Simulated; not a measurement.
# PbTe (Fm-3m): energy and pressure against volume

One table from this session's results is given with a row withheld; the runs are named, their logs left out.

Computed with an electronic-structure code (DFT r²SCAN, scalar-relativistic, plane waves, PAW, unless a step's input says otherwise).

The runs add the D3(BJ) dispersion term to the functional named.

## The system as given

Symmetry: Fm-3m, No. 225, cubic system. The conventional cell has a = 6.491 Å, b = 6.491 Å, c = 6.491 Å, α = 90.00°, β = 90.00°, γ = 90.00°. Te (site symmetry m-3m) is surrounded by 6 Pb at 3.25 Å. Pb (site symmetry m-3m) has 6 Te at 3.25 Å as nearest neighbours.

Coordinates:

```cif
data_structure
_symmetry_space_group_name_H-M 'P 1'
_symmetry_Int_Tables_number 1
_cell_length_a 4.5900
_cell_length_b 4.5900
_cell_length_c 4.5900
_cell_angle_alpha 60.000
_cell_angle_beta 60.000
_cell_angle_gamma 60.000
_cell_volume 68.38
loop_
_atom_site_label
_atom_site_type_symbol
_atom_site_fract_x
_atom_site_fract_y
_atom_site_fract_z
_atom_site_occupancy
Te1 Te 0.50000 0.50000 0.50000 1
Pb1 Pb 0.00000 0.00000 0.00000 1
```

An earlier run at r²SCAN left this cell at 34.190 Å³/atom and 0.00 GPa (10×10×10 mesh).

The first run:

The input, input.yaml:

```yaml
crystal:
  lattice:
    - [0.0, 3.2017636875, 3.2017636875]
    - [3.2017636875, 0.0, 3.2017636875]
    - [3.2017636875, 3.2017636875, 0.0]
  atoms:
    - { symbol: Te, position: [0.5, 0.5, 0.5] }
    - { symbol: Pb, position: [0.0, 0.0, 0.0] }
basis:
  ecutwfc: 500
  ecutrho_ratio: 4
kpoints:
  mp_grid: { grid: [10, 10, 10] }
hamiltonian:
  xc: r2scan
  dispersion: d3bj
scf:
  occupations: { method: gaussian, width: 0.05 }
output:
  forces: true
  stress: true
  eigenvalues: true
```

Command:

```bash
$ dft run input.yaml --threads 1 --pin off --max-ram 2560MiB --backend cpu --events-out ev --progress --plain --runs-dir out
```

Among the steps run: Volume × 0.96; Volume × 1.04; Volume × 0.92; Volume × 0.88; Volume × 0.84; Volume × 0.8.

One of the session's tables, all rows but one given; the rest of the session is left out.

| volume (Å³/atom) | energy above the lowest (meV/atom) | pressure (GPa) | gap on the mesh (eV) |
| --- | --- | --- | --- |
| 27.352 | 281.7 | 16.2 | 0.38 |
| 28.719 | 165.1 | 11.3 | 0.55 |
| 30.087 | ? | ? | ? |
| 31.455 | 35.0 | 4.4 | 0.84 |
| 32.822 | 8.1 | 2.0 | 0.95 |
| 34.190 | 0.0 | 0.0 | 1.05 |
| 35.557 | 6.7 | -1.5 | 1.13 |

**Question.** Estimate the row for volume (Å³/atom) = 30.087.

Worked estimate for «energy above the lowest (meV/atom)». A straight line through the neighbours (28.719, 165.1) and (31.455, 35.0) gives 165.1 + (35.0 − 165.1) × (30.087 − 28.719) / (31.455 − 28.719) = 100.0; a parabola fitted to 4 rows on both sides gives 85.1.

The run gave: energy above the lowest (meV/atom): 85.4; pressure (GPa): 7.5; gap on the mesh (eV): 0.71. In «energy above the lowest (meV/atom)» the line misses by +14.6 and the parabola by -0.3.

To keep in mind: Other structures may be lower in enthalpy at these pressures. Spin–orbit coupling is left out, though the cell holds Pb; in elements this heavy it can shift levels and gaps by tenths of an eV. Warnings in the runs' records: dispersion damping borrowed.

Timing: 7 of the runs behind this (r2SCAN+D3(BJ) single point; inputs of 2 atoms) took 4.1 to 5.6 s of wall time each (median 4.3 s), on one thread of Intel Xeon 6975P-C (Granite Rapids). The hosts were shared with other jobs. The program was a development build.
